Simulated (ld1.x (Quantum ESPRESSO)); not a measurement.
# Pseudopotential generation for ruthenium: PAW, PBE

Aim: build the potential from the settings below, then test how well it stands in for the atom: other configurations, scattering, ghost states and the plane-wave cutoff that it needs.

Method: ld1.x (Quantum ESPRESSO) 7.5, PBE, scalar-relativistic.

1 further run of the same task is left out (it didn't finish).

**1. The design**

Typed settings, in words:

```json
{"element": "ruthenium (Ru, Z = 44)", "type": "PAW", "frozen core": "[Ar] 3d10", "valence charge": "16", "reference configuration": "4s2 4p6 4d8 5s0 5p0", "partial waves": "4s (bound): rcut 1.35, rcutus 1.45 bohr; 5s (bound, empty): rcut 1.35, rcutus 1.45 bohr; 4p (bound): rcut 1.50, rcutus 1.65 bohr; 5p (bound, empty): rcut 1.50, rcutus 1.65 bohr; 4d (bound): rcut 1.95, rcutus 2.25 bohr; 4d channel at 4.35 Ry: rcut 1.95, rcutus 2.25 bohr", "local potential": "all-electron potential smoothed inside 1.15 bohr (lloc = -2)", "core correction": "Bessel-smoothed model core inside 0.70 bohr", "augmentation charge": "BESSEL, radius 1.45 bohr"}
```

**2. Generating the potential**

Ru.in

```
 &input
   title='Ru', zed=44., rel=1, dft='PBE', iswitch=3,
   config='[Kr] 4d8 5s0 5p0',
   nld=3, rlderiv=2.45, eminld=-7.0, emaxld=5.0, deld=0.02
 /
 &inputp
   pseudotype=3, lpaw=.true., tm=.true., lloc=-2, rcloc=1.15,
   nlcc=.true., new_core_ps=.true., rcore=0.70,
   which_augfun='BESSEL', rmatch_augfun=1.45,
   file_pseudopw='Ru.UPF', file_wfcaegen='ae.wfc', file_wfcncgen='nc.wfc', file_beta='beta', file_chi='chi', file_wfcusgen='us.wfc'
 /
6
4S  1  0   2.00   0.00  1.35  1.45  0.0
5S  2  0   0.00   0.00  1.35  1.45  0.0
4P  2  1   6.00   0.00  1.50  1.65  0.0
5P  3  1   0.00   0.00  1.50  1.65  0.0
4D  3  2   8.00   0.00  1.95  2.25  0.0
4D  3  2   0.00   4.35  1.95  2.25  0.0
 &test
   configts(1)='4s2 4p6 4d8 5s0 5p0'
 /
```

Run with:

```bash
ld1.x < Ru.in > Ru.out
```

What the program wrote to Ru.out (without the banner and most projector matrices):

```text
     Program LD1 v.7.5
     --------------------------- All-electron run ----------------------------

     Ru
     scalar relativistic calculation

     atomic number is 44.00
     dft =PBE   lsd =0 sic =0 latt =0  beta=0.20 tr2=1.0E-14
     Exchange-correlation= PBE
                           (   1   4   3   4   0   0   0)
     mesh =1233 r(mesh) = 101.06970 a.u. xmin = -7.00 dx = 0.01250
     1 Ry =  13.60569312 eV, c = 137.03599908

     n l     nl                  e(Ry)          e(Ha)          e(eV)
     1 0     1S 1( 2.00)     -1612.1812      -806.0906    -21934.8426
     2 0     2S 1( 2.00)      -231.6115      -115.8057     -3151.2345
     2 1     2P 1( 6.00)      -207.4084      -103.7042     -2821.9352
     3 0     3S 1( 2.00)       -40.6109       -20.3054      -552.5394
     3 1     3P 1( 6.00)       -32.6567       -16.3284      -444.3173
     4 0     4S 1( 2.00)        -5.4090        -2.7045       -73.5938
     4 1     4P 1( 6.00)        -3.2155        -1.6078       -43.7494
     3 2     3D 1(10.00)       -19.8592        -9.9296      -270.1988
     4 2     4D 1( 8.00)        -0.2316        -0.1158        -3.1514
     5 0     5S 1( 0.00)        -0.2496        -0.1248        -3.3959
     5 1     5P 1( 0.00)        -0.0382        -0.0191        -0.5194

     final scf error:  9.0E-15 reached in  29 iterations

     Etot =   -9061.535057 Ry,   -4530.767529 Ha, -123288.465213 eV

     Ekin =    9370.482468 Ry,    4685.241234 Ha,  127491.908868 eV
     Encl =  -21867.879600 Ry,  -10933.939800 Ha, -297527.659083 eV
     Eh   =    3702.899224 Ry,    1851.449612 Ha,   50380.510505 eV
     Exc  =    -267.037149 Ry,    -133.518575 Ha,   -3633.225503 eV

     normalization and overlap integrals

     s(1S/1S) =  1.000000  <r> =   0.0334  <r2> =    0.0015  r(max) =   0.0216
     s(2S/2S) =  1.000000  <r> =   0.1457  <r2> =    0.0250  r(max) =   0.1229
     s(2P/2P) =  1.000000  <r> =   0.1270  <r2> =    0.0197  r(max) =   0.0981
     s(3S/3S) =  1.000000  <r> =   0.4027  <r2> =    0.1856  r(max) =   0.3600
     s(3P/3P) =  1.000000  <r> =   0.4030  <r2> =    0.1888  r(max) =   0.3555
     s(4S/4S) =  1.000000  <r> =   1.0212  <r2> =    1.1832  r(max) =   0.9193
     s(4P/4P) =  1.000000  <r> =   1.1339  <r2> =    1.4777  r(max) =   0.9785
     s(3D/3D) =  1.000000  <r> =   0.3841  <r2> =    0.1767  r(max) =   0.3022
     s(4D/4D) =  1.000000  <r> =   1.8225  <r2> =    4.3107  r(max) =   1.2255
     s(5S/5S) =  1.000000  <r> =   3.5906  <r2> =   15.0707  r(max) =   2.8315
     s(5P/5P) =  1.000000  <r> =   6.1122  <r2> =   45.7890  r(max) =   4.4407

     ------------------------ End of All-electron run ------------------------

     --------------------- Generating PAW atomic setup --------------------

      Generating local potential from pseudized AE potential:
      Matching radius rcloc =   1.1500
      Enforcing V''(0)=0 (lloc=-2)

      Local pseudo, rcloc= 1.151 Estimated cut-off energy=    23.62 Ry

      Computing core charge for nlcc:

       r > 0.71 : true rho core
      Core charge pseudized with two Bessel functions
      Integrated core pseudo-charge :  14.19
      Wfc-us  4S rcutus= 1.442  Estimated cut-off energy=    25.47 Ry
      Wfc-us  5S rcutus= 1.442  Estimated cut-off energy=    48.29 Ry
      Wfc-us  4P rcutus= 1.634  Estimated cut-off energy=    31.35 Ry
      Wfc-us  5P rcutus= 1.634  Estimated cut-off energy=    55.11 Ry
      Wfc-us  4D rcutus= 2.261  Estimated cut-off energy=    22.72 Ry
      Wfc-us  4D rcutus= 2.261  Estimated cut-off energy=    22.30 Ry

     Required augmentation: BESSEL   radius:    1.450000
     Suggested rho cutoff for augmentation:  46.59 Ry

     Estimated PAW energy = -431.021557 Ryd

     The PAW screened D coefficients
    12.20769     3.27243     0.00000     0.00000     0.00000     0.00000
     3.27243     0.87952     0.00000     0.00000     0.00000     0.00000
     0.00000     0.00000     1.55884     0.45431     0.00000     0.00000
     0.00000     0.00000     0.45431     0.07845     0.00000     0.00000
     0.00000     0.00000     0.00000     0.00000    -0.22763     0.13126
     0.00000     0.00000     0.00000     0.00000     0.13126     0.66613

     The PAW descreened D coefficients (US)
     3.49204     0.74006     0.00000     0.00000     0.00000     0.00000
     0.74006     0.13009     0.00000     0.00000     0.00000     0.00000
     0.00000     0.00000     1.84508     0.01556     0.00000     0.00000
     0.00000     0.00000     0.01556    -0.07480     0.00000     0.00000
     0.00000     0.00000     0.00000     0.00000     4.46822     3.77567
     0.00000     0.00000     0.00000     0.00000     3.77567     2.15560

     ------------------- End of pseudopotential generation -------------------

     [... the all-electron block is printed once more ...]


     Computing logarithmic derivative in   2.45243
     Computing logarithmic derivative in   2.45243
     Computing the partial wave expansion
     R is outside the sphere for l=    0 j= 0.00
     R is outside the sphere for l=    0 j= 0.00
     R is outside the sphere for l=    1 j= 0.00
     R is outside the sphere for l=    1 j= 0.00
     R is outside the sphere for l=    2 j= 0.00
     R is outside the sphere for l=    2 j= 0.00

     ---------------------- Testing the pseudopotential ----------------------

     Ru
     scalar relativistic calculation

     atomic number is 44.00   valence charge is 16.00
     dft = SLA  PW   PBX  PBC   lsd =0 sic =0 latt =0  beta=0.20 tr2=1.0E-14
     mesh =1233 r(mesh) = 101.06970 xmin = -7.00 dx = 0.01250

     n l     nl             e AE (Ry)        e PS (Ry)    De AE-PS (Ry)
     1 0     4S   1( 2.00)       -5.40904       -5.40904       -0.00000
     2 1     4P   1( 6.00)       -3.21552       -3.21552        0.00000
     3 2     4D   1( 8.00)       -0.23162       -0.23162        0.00000
     2 0     5S   1( 0.00)       -0.24960       -0.24959       -0.00000
     3 1     5P   1( 0.00)       -0.03818       -0.03819        0.00001

     eps = 2.3E-17  iter =  6

     Etot =   -9061.535057 Ry,   -4530.767529 Ha, -123288.465213 eV
     Etotps =  -431.021556 Ry,    -215.510778 Ha,   -5864.347026 eV

     Ekin =     260.684476 Ry,     130.342238 Ha,    3546.792976 eV
     Encl =    -588.819933 Ry,    -294.409966 Ha,   -8011.303313 eV
     Ehrt =     164.151050 Ry,      82.075525 Ha,    2233.388810 eV
     Ecxc =    -267.037149 Ry,    -133.518574 Ha,   -3633.225499 eV
     (Ecc =     -55.376830 Ry,     -27.688415 Ha,    -753.440150 eV)

     ---------------------- End of pseudopotential test ----------------------
```

Wall time 2 s (1 thread, shared host). (Generation and the later configuration tests together.)

Partial waves on a coarse radial grid (AE all-electron, PS pseudo):

```csv
r (bohr),5s AE,5s PS,4s AE,4s PS
0.113,-0.0953,-0.1218,0.3811,0.3620
0.225,0.1039,-0.2294,-0.4063,0.6941
0.338,0.1441,-0.3133,-0.5958,0.9782
0.450,0.0230,-0.3649,-0.1556,1.1919
0.563,-0.1217,-0.3823,0.4096,1.3293
0.675,-0.2170,-0.3667,0.8356,1.3867
0.788,-0.2498,-0.3229,1.0754,1.3723
0.900,-0.2290,-0.2584,1.1529,1.2997
1.013,-0.1709,-0.1793,1.1201,1.1850
1.125,-0.0924,-0.0933,1.0240,1.0485
1.238,-0.0042,-0.0038,0.8977,0.9041
1.350,0.0838,0.0839,0.7659,0.7665
1.463,0.1680,0.1680,0.6391,0.6391
1.575,0.2441,0.2441,0.5262,0.5262
1.688,0.3120,0.3120,0.4276,0.4276
1.800,0.3704,0.3704,0.3450,0.3450
1.913,0.4203,0.4203,0.2760,0.2760
2.025,0.4615,0.4615,0.2200,0.2200
2.138,0.4952,0.4952,0.1742,0.1742
2.250,0.5218,0.5218,0.1378,0.1378
2.363,0.5424,0.5424,0.1084,0.1084
2.475,0.5573,0.5573,0.0853,0.0853
2.588,0.5675,0.5675,0.0668,0.0668
2.700,0.5734,0.5734,0.0523,0.0523
2.813,0.5757,0.5757,0.0409,0.0409
2.925,0.5748,0.5748,0.0319,0.0319
```

(Continued in part 2 of 2.)
